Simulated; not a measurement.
# Si3GeO8: the cell at several levels of theory, part 3 of 3

The system is Si3GeO8 (tetragonal host), a generated structure that needn't be the ground state.

Plane waves. The steps go on from the part before.

## (4) Relaxing with PBEsol

Start: the result of step 2.

input.yaml

```yaml
crystal:
  lattice:
    - [3.447114134, 0.0, 0.0]
    - [0.0, 5.5604937883, 0.0]
    - [0.0, 0.0, 6.9453407912]
  atoms:
    - { symbol: Si, position: [0.5, 0.2525878823, 0.5911694428] }
    - { symbol: Ge, position: [0.0, 0.0, -0.0735908723] }
    - { symbol: O, position: [0.5, 0.0, 0.4612098779] }
    - { symbol: O, position: [0.0, 0.2726720175, 0.0504691414] }
    - { symbol: O, position: [0.0, 0.2625723241, 0.674200026] }
    - { symbol: O, position: [0.5, 0.0, 0.8152217964] }
    - { symbol: Si, position: [0.5, 0.7474121177, 0.5911694428] }
    - { symbol: Si, position: [0.0, 0.5, -0.1083499403] }
    - { symbol: O, position: [0.5, 0.5, 0.4563355069] }
    - { symbol: O, position: [0.0, 0.7273279825, 0.0504691414] }
    - { symbol: O, position: [0.0, 0.7374276759, 0.674200026] }
    - { symbol: O, position: [0.5, 0.5, 0.8174964109] }
kpoints:
  mp_grid: { grid: [6, 4, 4] }
hamiltonian:
  xc: pbesol
scf:
  occupations: { method: fermi_dirac, width: 0.02 }
relax:
  f_tol: 0.005
  cell: {}
output:
  write_density: true
  write_potential: true
  elf: true
  volumetric_format: npy
```

What it wrote:

```text
Engine: dft, x86_64-unknown-linux-gnu
Pseudopotentials: kind: paw
Pseudopotential: Si, paw, valence charge 4, recommended cutoff 420 eV (normal), Si.paw
Pseudopotential: Ge, paw, valence charge 14, recommended cutoff 420 eV (normal), Ge.paw
Pseudopotential: O, paw, valence charge 6, recommended cutoff 420 eV (normal), O.paw
Functional definition: PBEsol
  exchange = pbesol_x
  correlation = pbesol_c
Crystal: 12 atoms, lattice volume = 133.126 Å³
Basis set: ecut = 420 eV, 2579 PW (Γ), exchange–correlation on 48×80×96 points (8 copies of the dense FFT grid, shifted against one another)
Bands: 49, of which v1, the nominal top of the filled ones, is band 37 counted from 1 (36 counted from 0)
Symmetry: 4 space group operations
Space group: Pmm2 (ITA 25), of the structure as read, at distance tolerance 5.1e-5 Å
k-points: 36 of 96 (time reversal used)
Non-local potential: Si, projectors of the file, l = 0: 2, l = 1: 2, l = 2: 2
Non-local potential: Ge, projectors of the file, l = 0: 2, l = 1: 2, l = 2: 3, l = 3: 1
Non-local potential: O, projectors of the file, l = 0: 2, l = 1: 2, l = 2: 1
PAW form: soft (Blöchl's): semilocal exchange-correlation on the pseudo side does not see the compensation charge
PAW frozen core: Si, regenerated for the run's functional, and the local potential with it (the file was generated under x = pbe(κ = 0.804, μ = 0.2195149727645171), c = pbe(β = 0.06672455060314922))
PAW frozen core: Ge, regenerated for the run's functional, and the local potential with it (the file was generated under x = pbe(κ = 0.804, μ = 0.2195149727645171), c = pbe(β = 0.06672455060314922))
PAW frozen core: O, regenerated for the run's functional, and the local potential with it (the file was generated under x = pbe(κ = 0.804, μ = 0.2195149727645171), c = pbe(β = 0.06672455060314922))
PAW one-centre angular grid: Si, 110 points (default); XC on 64 Gauss nodes
PAW one-centre angular grid: Ge, 590 points (default); XC on 64 Gauss nodes
PAW one-centre angular grid: O, 110 points (default); XC on 64 Gauss nodes
Initial density: superposition of atomic densities (neutral atoms: chi_scale 0, normalization atom), corrected by the library's trained network
Initial wavefunctions: pseudopotential atomic-orbital guess
Functional: x = pbesol(κ = 0.804, μ = 0.12345679012345678), c = pbesol(β = 0.046)
SCF iter   1: F=—  HF=-10611.865333 eV  |F-HF|=—  |Δ(HF+E_count)|=         —  Δρ=1.37e-2  dr2=1.91e-1  ethr=1.77e-3  ⟨swp⟩=8.1  Hψ=8582  notcnv=0  defer=47
preconditioner: auto → Resta (q_TF=auto, 2.474 Å⁻¹)  ε∞=3.3  [insulator: Δε(μ)=3.795 eV  Ē_g=18.451 eV  σ=0.020 eV  W_gap=1.00  n_scr=38 (ndim 8)  ℏωp=27.7 eV  f_vac=0.175  D(μ)=0.00/eV (n_scr^D=0)  ε∞_Penn≈3.3]
SCF iter   2: F=—  HF=-10611.809513 eV  |F-HF|=—  |Δ(HF+E_count)|=   5.58e-2  Δρ=2.51e-3  dr2=5.34e-3  ethr=2.58e-4  ⟨swp⟩=2.6  Hψ=3200  notcnv=0  defer=195
SCF iter   3: F=—  HF=-10611.809299 eV  |F-HF|=—  |Δ(HF+E_count)|=   2.14e-4  Δρ=1.13e-3  dr2=1.75e-3  ethr=7.21e-6  ⟨swp⟩=2.5  Hψ=3026  notcnv=0  defer=195
SCF iter   4: F=—  HF=-10611.809308 eV  |F-HF|=—  |Δ(HF+E_count)|=   8.96e-6  Δρ=6.41e-4  dr2=4.27e-4  ethr=2.36e-6  ⟨swp⟩=2.0  Hψ=2476  notcnv=0  defer=195
SCF iter   5: F=—  HF=-10611.809276 eV  |F-HF|=—  |Δ(HF+E_count)|=   3.17e-5  Δρ=1.39e-4  dr2=2.28e-5  ethr=5.78e-7  ⟨swp⟩=2.0  Hψ=2439  notcnv=0  defer=195
SCF iter   6: F=—  HF=-10611.809206 eV  |F-HF|=—  |Δ(HF+E_count)|=   7.04e-5  Δρ=6.27e-5  dr2=4.71e-6  ethr=3.08e-8  ⟨swp⟩=2.0  Hψ=2894  notcnv=0  defer=195
SCF iter   7: F=—  HF=-10611.809211 eV  |F-HF|=—  |Δ(HF+E_count)|=   4.95e-6  Δρ=1.98e-5  dr2=4.86e-7  ethr=6.37e-9  ⟨swp⟩=2.0  Hψ=2901  notcnv=0  defer=195
SCF iter   8: F=—  HF=-10611.809211 eV  |F-HF|=—  |Δ(HF+E_count)|=   6.45e-7  Δρ=1.14e-5  dr2=1.49e-7  ethr=1.35e-10  ⟨swp⟩=10.9  Hψ=14107  notcnv=0
SCF iter   9: F=-10611.809211 eV  HF=-10611.809211 eV  |F-HF|=8.48e-9  |Δ(HF+E_count)|=   6.68e-8  Δρ=2.52e-6  dr2=7.43e-9  ethr=1.35e-10  ⟨swp⟩=10.0  Hψ=12317  notcnv=0
SCF 1 converged in 9 iterations: F = -10611.809211 eV  dr2 = 7.43e-9
  Residual-converged pass: ⟨swp⟩=1.0  Hψ=1908  notcnv=0  max |occ|·‖R‖ = 7.0e-9 eV (tolerance 1.0e-8 eV)  dr2=7.43e-9  dr2_onsite=1.17e-9  max |Δocc| = 0.0e0
relax step   1: F+E_penalty+E_count = -10611.80921127 eV  Δ(F+E_penalty+E_count) = +0.000e0 eV  max|allowed force component| = 2.830e-1 eV/Å  Δτ_max = 0.0000 Å  P = -4.413 GPa  Ω = 133.126 Å³  (9 SCF iters, dr2 threshold 1.00e-7 eV, accepted)
[... from here on, the SCF cycles and remarks between the steps are left out ...]
relax step   2: F+E_penalty+E_count = -10611.85322205 eV  Δ(F+E_penalty+E_count) = -4.401e-2 eV  max|allowed force component| = 1.608e-1 eV/Å  Δτ_max = 0.0180 Å  P = -2.239 GPa  Ω = 130.682 Å³  energy of the carried Pulay correction = +1.166e-2 eV  (6 SCF iters, dr2 threshold 1.20e-6 eV, accepted)
relax step   3: F+E_penalty+E_count = -10611.87599737 eV  Δ(F+E_penalty+E_count) = -2.278e-2 eV  max|allowed force component| = 3.101e-2 eV/Å  Δτ_max = 0.0156 Å  P = +0.137 GPa  Ω = 128.320 Å³  energy of the carried Pulay correction = +2.314e-2 eV  (6 SCF iters, dr2 threshold 1.20e-6 eV, accepted)
relax step   4: F+E_penalty+E_count = -10611.87558966 eV  Δ(F+E_penalty+E_count) = +4.077e-4 eV  max|allowed force component| = 3.367e-2 eV/Å  Δτ_max = 0.0023 Å  P = +0.077 GPa  Ω = 128.479 Å³  energy of the carried Pulay correction = +2.236e-2 eV  (4 SCF iters, dr2 threshold 5.82e-7 eV, accepted)
relax step   5: F+E_penalty+E_count = -10611.87491312 eV  Δ(F+E_penalty+E_count) = +6.765e-4 eV  max|allowed force component| = 2.707e-2 eV/Å  Δτ_max = 0.0054 Å  P = -0.006 GPa  Ω = 128.750 Å³  energy of the carried Pulay correction = +2.103e-2 eV  (6 SCF iters, dr2 threshold 2.24e-7 eV, accepted)
relax step   6: F+E_penalty+E_count = -10611.87500186 eV  Δ(F+E_penalty+E_count) = -8.874e-5 eV  max|allowed force component| = 1.454e-2 eV/Å  Δτ_max = 0.0013 Å  P = -0.005 GPa  Ω = 128.751 Å³  energy of the carried Pulay correction = +2.103e-2 eV  (6 SCF iters, dr2 threshold 4.58e-8 eV, accepted)
relax step   7: F+E_penalty+E_count = -10611.87457884 eV  Δ(F+E_penalty+E_count) = +4.230e-4 eV  max|allowed force component| = 5.570e-3 eV/Å  Δτ_max = 0.0017 Å  P = +0.007 GPa  Ω = 128.841 Å³  energy of the carried Pulay correction = +2.059e-2 eV  (6 SCF iters, dr2 threshold 1.32e-8 eV, accepted)
relax step   8: F+E_penalty+E_count = -10611.87483532 eV  Δ(F+E_penalty+E_count) = -2.565e-4 eV  max|allowed force component| = 1.474e-3 eV/Å  Δτ_max = 0.0010 Å  P = -0.001 GPa  Ω = 128.789 Å³  energy of the carried Pulay correction = +2.084e-2 eV  (6 SCF iters, dr2 threshold 1.94e-9 eV, accepted)
relax step   9: F+E_penalty+E_count = -10611.85784415 eV  Δ(F+E_penalty+E_count) = +1.699e-2 eV  max|allowed force component| = 1.716e-3 eV/Å  Δτ_max = 0.0000 Å  P = -0.244 GPa  Ω = 128.789 Å³  stress off target by 3.09e-1 GPa  SCF on the basis re-selected at this cell (its energy is not comparable with the rows above)  (7 SCF iters)
relax step  10: F+E_penalty+E_count = -10611.86923974 eV  Δ(F+E_penalty+E_count) = -1.140e-2 eV  max|allowed force component| = 3.579e-2 eV/Å  Δτ_max = 0.0301 Å  P = -0.025 GPa  Ω = 126.938 Å³  energy of the carried Pulay correction = +9.017e-3 eV  (7 SCF iters, dr2 threshold 2.39e-7 eV, accepted)
relax step  11: F+E_penalty+E_count = -10611.87629818 eV  Δ(F+E_penalty+E_count) = -7.058e-3 eV  max|allowed force component| = 6.345e-2 eV/Å  Δτ_max = 0.0264 Å  P = -0.142 GPa  Ω = 125.532 Å³  energy of the carried Pulay correction = +1.566e-2 eV  (8 SCF iters, dr2 threshold 8.00e-8 eV, accepted)
relax step  12: F+E_penalty+E_count = -10611.87829069 eV  Δ(F+E_penalty+E_count) = -1.993e-3 eV  max|allowed force component| = 5.505e-2 eV/Å  Δτ_max = 0.0058 Å  P = +0.184 GPa  Ω = 125.122 Å³  energy of the carried Pulay correction = +1.744e-2 eV  (6 SCF iters, dr2 threshold 8.63e-7 eV, accepted)
relax step  13: F+E_penalty+E_count = -10611.87738889 eV  Δ(F+E_penalty+E_count) = +9.018e-4 eV  max|allowed force component| = 2.422e-2 eV/Å  Δτ_max = 0.0032 Å  P = -0.028 GPa  Ω = 125.373 Å³  energy of the carried Pulay correction = +1.633e-2 eV  (5 SCF iters, dr2 threshold 2.44e-7 eV, accepted)
relax step  14: F+E_penalty+E_count = -10611.87719059 eV  Δ(F+E_penalty+E_count) = +1.983e-4 eV  max|allowed force component| = 3.965e-3 eV/Å  Δτ_max = 0.0011 Å  P = +0.004 GPa  Ω = 125.423 Å³  energy of the carried Pulay correction = +1.610e-2 eV  (5 SCF iters, dr2 threshold 3.67e-8 eV, accepted)
relax step  15: F+E_penalty+E_count = -10611.86382457 eV  Δ(F+E_penalty+E_count) = +1.337e-2 eV  max|allowed force component| = 4.063e-3 eV/Å  Δτ_max = 0.0000 Å  P = -0.098 GPa  Ω = 125.423 Å³  stress off target by 2.47e-1 GPa  SCF on the basis re-selected at this cell (its energy is not comparable with the rows above)  (7 SCF iters)
relax step  16: F+E_penalty+E_count = -10611.87792940 eV  Δ(F+E_penalty+E_count) = -1.410e-2 eV  max|allowed force component| = 3.175e-2 eV/Å  Δτ_max = 0.0458 Å  P = +0.050 GPa  Ω = 122.784 Å³  energy of the carried Pulay correction = +1.279e-2 eV  (8 SCF iters, dr2 threshold 1.53e-7 eV, accepted)
relax step  17: F+E_penalty+E_count = -10611.87563380 eV  Δ(F+E_penalty+E_count) = +2.296e-3 eV  max|allowed force component| = 8.875e-2 eV/Å  Δτ_max = 0.0094 Å  P = -0.195 GPa  Ω = 123.218 Å³  energy of the carried Pulay correction = +1.078e-2 eV  (7 SCF iters, dr2 threshold 9.70e-8 eV, rejected (line search))
relax step  18: F+E_penalty+E_count = -10611.87721075 eV  Δ(F+E_penalty+E_count) = +7.187e-4 eV  max|allowed force component| = 4.972e-3 eV/Å  Δτ_max = 0.0038 Å  P = +0.002 GPa  Ω = 122.987 Å³  energy of the carried Pulay correction = +1.185e-2 eV  (9 SCF iters, accepted)
relax step  19: F+E_penalty+E_count = -10611.87528301 eV  Δ(F+E_penalty+E_count) = +1.928e-3 eV  max|allowed force component| = 4.015e-3 eV/Å  Δτ_max = 0.0083 Å  P = +0.020 GPa  Ω = 123.424 Å³  energy of the carried Pulay correction = +9.830e-3 eV  (10 SCF iters, accepted)
relax step  20: F+E_penalty+E_count = -10611.86687786 eV  Δ(F+E_penalty+E_count) = +8.405e-3 eV  max|allowed force component| = 3.933e-3 eV/Å  Δτ_max = 0.0000 Å  P = -0.020 GPa  Ω = 123.424 Å³  stress off target by 1.23e-1 GPa  SCF on the basis re-selected at this cell (its energy is not comparable with the rows above)  (6 SCF iters)
relax step  21: F+E_penalty+E_count = -10611.87166329 eV  Δ(F+E_penalty+E_count) = -4.785e-3 eV  max|allowed force component| = 1.045e-2 eV/Å  Δτ_max = 0.0156 Å  P = -0.019 GPa  Ω = 122.564 Å³  energy of the carried Pulay correction = +4.348e-3 eV  (8 SCF iters, dr2 threshold 3.80e-8 eV, accepted)
relax step  22: F+E_penalty+E_count = -10611.87208763 eV  Δ(F+E_penalty+E_count) = -4.243e-4 eV  max|allowed force component| = 1.037e-2 eV/Å  Δτ_max = 0.0014 Å  P = +0.024 GPa  Ω = 122.477 Å³  energy of the carried Pulay correction = +4.771e-3 eV  (6 SCF iters, dr2 threshold 6.82e-9 eV, accepted)
relax step  23: F+E_penalty+E_count = -10611.87198763 eV  Δ(F+E_penalty+E_count) = +1.000e-4 eV  max|allowed force component| = 1.699e-3 eV/Å  Δτ_max = 0.0003 Å  P = -0.002 GPa  Ω = 122.499 Å³  energy of the carried Pulay correction = +4.665e-3 eV  (5 SCF iters, dr2 threshold 6.72e-9 eV, accepted)
relax step  24: F+E_penalty+E_count = -10611.86740435 eV  Δ(F+E_penalty+E_count) = +4.583e-3 eV  max|allowed force component| = 1.644e-3 eV/Å  Δτ_max = 0.0000 Å  P = -0.016 GPa  Ω = 122.499 Å³  stress off target by 7.56e-2 GPa  SCF on the basis re-selected at this cell (its energy is not comparable with the rows above)  (6 SCF iters)
relax step  25: F+E_penalty+E_count = -10611.86945769 eV  Δ(F+E_penalty+E_count) = -2.053e-3 eV  max|allowed force component| = 5.089e-2 eV/Å  Δτ_max = 0.0068 Å  P = +0.054 GPa  Ω = 122.104 Å³  energy of the carried Pulay correction = +2.039e-3 eV  (6 SCF iters, dr2 threshold 1.43e-8 eV, accepted)
relax step  26: F+E_penalty+E_count = -10611.86956822 eV  Δ(F+E_penalty+E_count) = -1.105e-4 eV  max|allowed force component| = 5.016e-3 eV/Å  Δτ_max = 0.0031 Å  P = -0.012 GPa  Ω = 122.099 Å³  energy of the carried Pulay correction = +2.067e-3 eV  (5 SCF iters, dr2 threshold 1.62e-7 eV, accepted)
relax step  27: F+E_penalty+E_count = -10611.86959346 eV  Δ(F+E_penalty+E_count) = -2.524e-5 eV  max|allowed force component| = 3.467e-3 eV/Å  Δτ_max = 0.0003 Å  P = +0.006 GPa  Ω = 122.096 Å³  energy of the carried Pulay correction = +2.089e-3 eV  (6 SCF iters, dr2 threshold 1.57e-9 eV, accepted)
relax step  28: F+E_penalty+E_count = -10611.86763241 eV  Δ(F+E_penalty+E_count) = +1.961e-3 eV  max|allowed force component| = 3.346e-3 eV/Å  Δτ_max = 0.0000 Å  P = +0.000 GPa  Ω = 122.096 Å³  stress off target by 2.38e-2 GPa  SCF on the basis re-selected at this cell (its energy is not comparable with the rows above)  (5 SCF iters)
basis re-selected at this cell: Δ(F+E_penalty+E_count) = +1.961e-3 eV, ΔP = -0.006 GPa vs the last step (what re-selecting the basis moved, of the pressure what is left beyond the Pulay correction that the steps carried, after the strain that the cell walked since its last selection, with what the two solves' SCF thresholds leave and, on support functions, any second-order correction that the steps lacked; it is no measure of the basis error at this ecutwfc). This SCF's stress stands 2.38e-2 GPa from its target on what of the cell is left free (relax.cell.stress_tol is 5.00e-2 GPa) and its largest allowed force component is 3.35e-3 eV/Å (relax.f_tol is 5.00e-3 eV/Å): within both
SCF converged after 5 iterations
Free energy (F): -10611.867632 eV
Harris-Foulkes:  -10611.867632 eV  (|F-HF|=2.00e-11)
Internal energy: -10611.867632 eV  (E = F + TS)
E sigma→0 (E₀):  -10611.867632 eV
Fermi energy:    8.031909 eV
--- Per-component energies (eV) ---
  E_band       = -251.830085
  E_kinetic    = 1670.409160
  E_local      = -6641.836235  (includes V_loc(G=0)·N_el)
  E_nonlocal   = 881.207517
  E_hartree    = 2711.380647
  E_xc         = -828.666039
  E_vxc        = -963.135279  (∫ρ·V_xc dr)
  E_paw        = -4704.773228  (= ΣΔE_a)
  E_vpaw       = -621.256734  (= ΣTr[D̂ρ^β])
  E_aug_tail   = 0.020249  (compensation charges beyond the density's cutoff)
  E_ewald      = -3700.904626
  E_core_change = 1.294921  (= ΣΔE_core)
  E_smearing   = -0.000000  (= −TS)
  E_closure    = 0.000000  (closes the sum)
  Σ components = -10611.867632   (vs F -10611.867632, Δ=0.00e0)
--- Forces (eV/Å), atoms counted from 1 ---
  atom   1  Si     0.00000000     0.00233331     0.00049339
  atom   2  Ge     0.00000000     0.00000000    -0.00055526
  atom   3  O      0.00000000     0.00000000    -0.00102687
  atom   4  O      0.00000000     0.00062627     0.00120756
  atom   5  O      0.00000000     0.00045647    -0.00105382
  atom   6  O      0.00000000     0.00000000     0.00245401
  atom   7  Si     0.00000000    -0.00233331     0.00049339
  atom   8  Si     0.00000000     0.00000000    -0.00334616
  atom   9  O      0.00000000     0.00000000    -0.00143765
  atom  10  O      0.00000000    -0.00062627     0.00120756
  atom  11  O     -0.00000000    -0.00045647    -0.00105382
  atom  12  O      0.00000000     0.00000000     0.00261537
  max |Σ_I F_I| component: 2.31e-6 eV/Å
--- Stress (GPa, compression-positive) ---
        0.015879       0.000000       0.000000
        0.000000       0.008163       0.000000
        0.000000       0.000000      -0.023821
  P = ⅓ Tr σ = 0.0001 GPa (0.001 kbar)
--- Band table (eV; the first three rows and the last of 36) ---
  k-point 0: bands = ["-17.8951", "-17.7989", "-17.6666", "-17.6479", "-17.5025", "-15.2023", "-12.7304", "-12.5413", "-12.3707", "-11.2971", "-11.0162", "-10.7859", "-10.6328", "-1.8854", "-1.6911", "-1.2486", "-0.0358", "0.0338", "0.3048", "0.5667", "0.7193", "1.5849", "1.8509", "1.9137", "3.0189", "3.1682", "3.4317", "3.5475", "3.9744", "4.8988", "4.9103", "5.0467", "5.2624", "5.4562", "5.5998", "5.6027", "5.7188", "10.0159", "11.3666", "12.3977", "12.5708", "13.3600", "15.4607", "16.2433", "16.5303", "16.7871", "17.4199", "18.3005", "18.5495"]
[... 3 lines left out ...]
--- Relaxed structure (23 steps of the walk, 22 accepted, 5 SCFs on fresh bases) ---
  F+E_penalty+E_count = -10611.86763241 eV   max|allowed force component| = 3.346e-3 eV/Å   (the final SCF, on the basis selected at the relaxed cell)
  cell:  # Å, volume = 122.0955 Å³
    - [3.4397322929242176, 0.0, 0.0]
    - [0.0, 5.509638368054016, 0.0]
    - [0.0, 0.0, 6.442462803292646]
  atoms:
    - { symbol: Si, position: [0.5, 0.25234644801095846, 0.5822552368516016] }
    - { symbol: Ge, position: [-1.280372301095214e-35, -1.2795764239332783e-20, -0.06374180515401462] }
    - { symbol: O, position: [0.5, -1.2795764239332783e-20, 0.4407371021558022] }
    - { symbol: O, position: [-1.3152915456705378e-34, 0.2720487808531849, 0.0705250718560422] }
    - { symbol: O, position: [-9.660990999172981e-35, 0.2620952121158685, 0.67035900765487] }
    - { symbol: O, position: [0.5, -1.2795764239332783e-20, 0.8180719285763755] }
    - { symbol: Si, position: [0.5, 0.7476535519890416, 0.5822552368516016] }
    - { symbol: Si, position: [-1.280372301095214e-35, 0.49999999999999994, -0.09985907936943156] }
    - { symbol: O, position: [0.5, 0.49999999999999994, 0.4370616698456314] }
    - { symbol: O, position: [-2.712061328683499e-34, 0.7279512191468155, 0.0705250718560422] }
    - { symbol: O, position: [-9.660990999172981e-35, 0.7379047878841313, 0.67035900765487] }
    - { symbol: O, position: [0.5, 0.49999999999999994, 0.8214515511206092] }
```

Run time: 58 s. Hardware: 1 × NVIDIA H100 80GB HBM3 with 2 threads of AMD EPYC 7R13 (Zen 3), shared host; peak host memory 1.3 GiB.

Ionic steps:

```csv
step,energy change (meV/atom),largest force (eV/Å),pressure (GPa),volume (Å³/atom)
1,0.0,0.2830,-4.41,11.094
2,-3.7,0.1608,-2.24,10.890
3,-5.6,0.0310,0.14,10.693
4,-5.5,0.0337,0.08,10.707
5,-5.5,0.0271,-0.01,10.729
6,-5.5,0.0145,0.00,10.729
7,-5.4,0.0056,0.01,10.737
8,-5.5,0.0015,0.00,10.732
9,-4.1,0.0017,-0.24,10.732
10,-5.0,0.0358,-0.03,10.578
11,-5.6,0.0635,-0.14,10.461
12,-5.8,0.0550,0.18,10.427
13,-5.7,0.0242,-0.03,10.448
14,-5.7,0.0040,0.00,10.452
15,-4.6,0.0041,-0.10,10.452
16,-5.7,0.0318,0.05,10.232
17*,-5.5,0.0887,-0.19,10.268
18,-5.7,0.0050,0.00,10.249
19,-5.5,0.0040,0.02,10.285
20,-4.8,0.0039,-0.02,10.285
21,-5.2,0.0104,-0.02,10.214
22,-5.2,0.0104,0.02,10.206
23,-5.2,0.0017,0.00,10.208
24,-4.8,0.0016,-0.02,10.208
25,-5.0,0.0509,0.05,10.175
26,-5.0,0.0050,-0.01,10.175
27,-5.0,0.0035,0.01,10.175
28,-4.9,0.0033,0.00,10.175
```

A star marks a trial step that the optimiser took back.

Steps 9, 15, 20, 24, 28 solve the same cell on a plane-wave basis chosen anew, so the energy can jump there without a move.

The table lists every geometry solved, with passes on a fresh basis, whose energies don't compare exactly with the rows above.

|  | before | after | change |
| --- | --- | --- | --- |
| a (Å) | 3.447 | 3.440 | -0.21 % |
| b (Å) | 5.560 | 5.510 | -0.91 % |
| c (Å) | 6.945 | 6.442 | -7.24 % |
| volume (Å³/atom) | 11.094 | 10.175 | -8.29 % |
| shortest distance (Å) | 1.664 | 1.654 | -0.59 % |
| space group | Pmm2 | Pmm2 | same |

## (5) All levels compared

This closing draws on all 3 parts.

| level | a (Å) | b (Å) | c (Å) | volume (Å³/atom) | space group | SCF geometries |
| --- | --- | --- | --- | --- | --- | --- |
| PBE | 3.447 | 5.560 | 6.945 | 11.094 | Pmm2 | 62 |
| r2SCAN | 3.333 | 5.584 | 6.287 | 9.750 | Pmm2 | 18 |
| PBEsol | 3.440 | 5.510 | 6.442 | 10.175 | Pmm2 | 28 |

From the start to the first minimum the volume moved by +76.8 %. r2SCAN gives the smallest cell and PBE the largest; they differ by 13.8 % in volume, a mean of 4.4 % in length. The meshes differ: PBE 8×4×6, r2SCAN 6×4×4, PBEsol 6×4×4.
